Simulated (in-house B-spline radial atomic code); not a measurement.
# Rb³⁰⁺: a test of the number of damped steps

How far can the number of damped steps be changed before the Rb³⁰⁺ run goes wrong?

Method: scalar-relativistic (spin-free one-electron X2C) PW91, spin-polarised, spherical fractional occupations, Fermi nucleus, basis-set limit. Code: in-house B-spline radial atomic code version 1.

### 1 Starting point

```
element       : rubidium (Z = 37)
charge        : +30
electrons     : 7
configuration : [He] 2s2 2p3
Hamiltonian   : scalar-relativistic (X2C)
nucleus       : Fermi, rms radius 4.204 fm
```

Outer shells as boxes (Hund's rule):

[He] 2s2 2p3
```
[He] core
2s [↑↓]
2p [↑ ][↑ ][↑ ]
```

Where spins are not typed, each open shell is filled with up spins first.

A run counts as converged when the orbital gradient is under the tolerance times 37 hartree (or under the basis's noise floor) and the energy moved by less than 1e-8 hartree times the root of its size. Energy differences under 6e-06 hartree are noise.

### 2 Reference run with standard settings

Settings, as recorded:

```ini
Z = 37
electrons = 7.0
configuration = [He] 2s2 2p3
hamiltonian = x2c
method = pw91,pw91
spin_polarised = True
nucleus = fermi
rms_radius = 4.2036
mass_number = 85
atomic_mass = 84.91178973604
speed_of_light = 137.035999084
knot_spacing = 0.22
spline_order = 8
gauss_points = 12
box_radius = 1.95
max_iterations = 70
damping = 0.5
damped_steps = 3
diis_vectors = 10
tolerance = 1e-08
start = Thomas-Fermi
```

The run is started by

```
> python run_scf.py task.json out
```

task.json lists these runs, among others, and the program works through them in turn.

Main fields of the result record, rounded:

```text
status: converged
scf [iteration, energy, orbital gradient]:
  - [1, -2097.87441587, 3.28]
  - [2, -2104.0826634, 0.149]
  - [3, -2104.09879022, 0.07]
  - [4, -2104.10235474, 0.0329]
  - [5, -2104.10336015, 0.00194]
  - [6, -2104.10336393, 1e-05]
  - [7, -2104.10336393, 5.97e-08]
energy [hartree]: {"total": -2104.10336393, "kinetic": 2179.18914687, "nuclear": -4437.99243115, "coulomb": 201.516946288, "xc": -46.8170259398}
orbitals [hartree, bohr; first row names the columns]:
  - ["name", "occ", "eps", "<r>"]
  - ["1s up", 1.0, -625.59996, 0.039759]
  - ["1s down", 1.0, -624.70331, 0.039702]
  - ["2s up", 1.0, -137.24222, 0.16875]
  - ["2s down", 1.0, -135.71983, 0.1696]
  - ["2p up", 3.0, -130.92373, 0.1454]
sum_r [bohr^k]: {"-1": 122.1318, "1": 0.8539957, "2": 0.1482542}
```

Run time: 0.28 s. Hardware: 1 thread, shared host.

### 3 Number of damped steps 0

Settings: those of step 2 with these lines changed.

```diff
@@ -17,3 +17,3 @@
 damping = 0.5
-damped_steps = 3
+damped_steps = 0
 diis_vectors = 10
```

Results of the run:

```text
status: converged
scf [iteration, energy, orbital gradient]:
  - [1, -2097.87441587, 3.28]
  - [2, -2104.0826634, 0.149]
  - [3, -2104.10335735, 0.00266]
  - [4, -2104.10336393, 2.93e-05]
  - [5, -2104.10336393, 1.42e-07]
energy [hartree]: {"total": -2104.10336393, "kinetic": 2179.18914806, "nuclear": -4437.99243238, "coulomb": 201.516946335, "xc": -46.8170259507}
orbitals [hartree, bohr; first row names the columns]:
  - ["name", "occ", "eps", "<r>"]
  - ["1s up", 1.0, -625.59996, 0.039759]
  - ["1s down", 1.0, -624.70331, 0.039702]
  - ["2s up", 1.0, -137.24222, 0.16875]
  - ["2s down", 1.0, -135.71983, 0.1696]
  - ["2p up", 3.0, -130.92373, 0.1454]
sum_r [bohr^k]: {"-1": 122.1318, "1": 0.8539957, "2": 0.1482542}
energy_minus_base [hartree]: -1.13686838e-11
```

Wall time 0.07 s (1 thread, shared host).

energy_minus_base is the energy less that of the reference run.

### 4 Number of damped steps 1

Settings: those of step 3 with these lines changed.

```diff
@@ -17,3 +17,3 @@
 damping = 0.5
-damped_steps = 0
+damped_steps = 1
 diis_vectors = 10
```

Results of the run:

```text
status: converged
scf [iteration, energy, orbital gradient]:
  - [1, -2097.87441587, 3.28]
  - [2, -2104.0826634, 0.149]
  - [3, -2104.10328633, 0.00879]
  - [4, -2104.10336393, 4.2e-05]
  - [5, -2104.10336393, 2.43e-07]
energy [hartree]: {"total": -2104.10336393, "kinetic": 2179.18914901, "nuclear": -4437.9924334, "coulomb": 201.516946415, "xc": -46.817025963}
orbitals [hartree, bohr; first row names the columns]:
  - ["name", "occ", "eps", "<r>"]
  - ["1s up", 1.0, -625.59996, 0.039759]
  - ["1s down", 1.0, -624.70331, 0.039702]
  - ["2s up", 1.0, -137.24222, 0.16875]
  - ["2s down", 1.0, -135.71983, 0.1696]
  - ["2p up", 3.0, -130.92373, 0.1454]
sum_r [bohr^k]: {"-1": 122.1318, "1": 0.8539957, "2": 0.1482542}
energy_minus_base [hartree]: -1.09139364e-11
```

Run time: 0.07 s. Hardware: 1 thread, shared host.

### 5 Number of damped steps 8

Settings: those of step 4 with these lines changed.

```diff
@@ -17,3 +17,3 @@
 damping = 0.5
-damped_steps = 1
+damped_steps = 8
 diis_vectors = 10
```

Results of the run:

```text
status: converged
scf [iteration, energy, orbital gradient]:
  - [1, -2097.87441587, 3.28]
  - [2, -2104.0826634, 0.149]
  - [3, -2104.09879022, 0.07]
  - [4, -2104.10235474, 0.0329]
  - [5, -2104.10314139, 0.0155]
  - [6, -2104.10331487, 0.00729]
  - [7, -2104.10335312, 0.00343]
  - [8, -2104.10336155, 0.00162]
  - [9, -2104.10336341, 0.000762]
  - [10, -2104.10336393, 4.36e-05]
  - [11, -2104.10336393, 3.05e-07]
energy [hartree]: {"total": -2104.10336393, "kinetic": 2179.18915852, "nuclear": -4437.99244372, "coulomb": 201.5169474, "xc": -46.8170261336}
orbitals [hartree, bohr; first row names the columns]:
  - ["name", "occ", "eps", "<r>"]
  - ["1s up", 1.0, -625.59996, 0.039759]
  - ["1s down", 1.0, -624.70331, 0.039702]
  - ["2s up", 1.0, -137.24222, 0.16875]
  - ["2s down", 1.0, -135.71983, 0.1696]
  - ["2p up", 3.0, -130.92373, 0.1454]
sum_r [bohr^k]: {"-1": 122.1318, "1": 0.8539957, "2": 0.1482542}
energy_minus_base [hartree]: -1.09139364e-11
```

It took 0.11 s on 1 thread, shared host.

### 6 Number of damped steps 30

Settings: those of step 5 with these lines changed.

```diff
@@ -17,3 +17,3 @@
 damping = 0.5
-damped_steps = 8
+damped_steps = 30
 diis_vectors = 10
```

Results of the run:

```text
status: converged
scf [iteration, energy, orbital gradient]:
  - [1, -2097.87441587, 3.28]
  - [2, -2104.0826634, 0.149]
  - [3, -2104.09879022, 0.07]
  - [4, -2104.10235474, 0.0329]
  - [5, -2104.10314139, 0.0155]
  - [6, -2104.10331487, 0.00729]
  - [7, -2104.10335312, 0.00343]
  - [8, -2104.10336155, 0.00162]
  - [9, -2104.10336341, 0.000762]
  - [10, -2104.10336382, 0.000359]
  - [11, -2104.10336391, 0.000169]
  - [12, -2104.10336393, 7.99e-05]
  - [13, -2104.10336393, 3.77e-05]
  - [14, -2104.10336393, 1.78e-05]
  - [15, -2104.10336393, 8.41e-06]
  - [16, -2104.10336393, 3.98e-06]
  - [17, -2104.10336393, 1.88e-06]
  - [18, -2104.10336393, 8.91e-07]
  - [19, -2104.10336393, 4.22e-07]
  - [20, -2104.10336393, 2e-07]
energy [hartree]: {"total": -2104.10336393, "kinetic": 2179.18916062, "nuclear": -4437.99244568, "coulomb": 201.516947246, "xc": -46.8170261274}
orbitals [hartree, bohr; first row names the columns]:
  - ["name", "occ", "eps", "<r>"]
  - ["1s up", 1.0, -625.59996, 0.039759]
  - ["1s down", 1.0, -624.70331, 0.039702]
  - ["2s up", 1.0, -137.24222, 0.16875]
  - ["2s down", 1.0, -135.71983, 0.1696]
  - ["2p up", 3.0, -130.92373, 0.1454]
sum_r [bohr^k]: {"-1": 122.1318, "1": 0.8539957, "2": 0.1482542}
energy_minus_base [hartree]: -1.18234311e-11
```

Run time: 0.16 s. Hardware: 1 thread, shared host.

### 7 What each setting did

| run | outcome | iterations | energy less the reference (hartree) |
| --- | --- | --- | --- |
| reference | converged | 7 | 0 |
| number of damped steps 0 | converged | 5 | below noise |
| number of damped steps 1 | converged | 5 | below noise |
| number of damped steps 8 | converged | 11 | below noise |
| number of damped steps 30 | converged | 20 | below noise |

**Reading.** Of 4 changed inputs, 4 gave the reference energy within 1e-05 hartree. Among the runs that reach the reference energy the iterations number 5 to 20, against 7: this setting changes the number of steps, not the answer. No value tried here spoils the result.
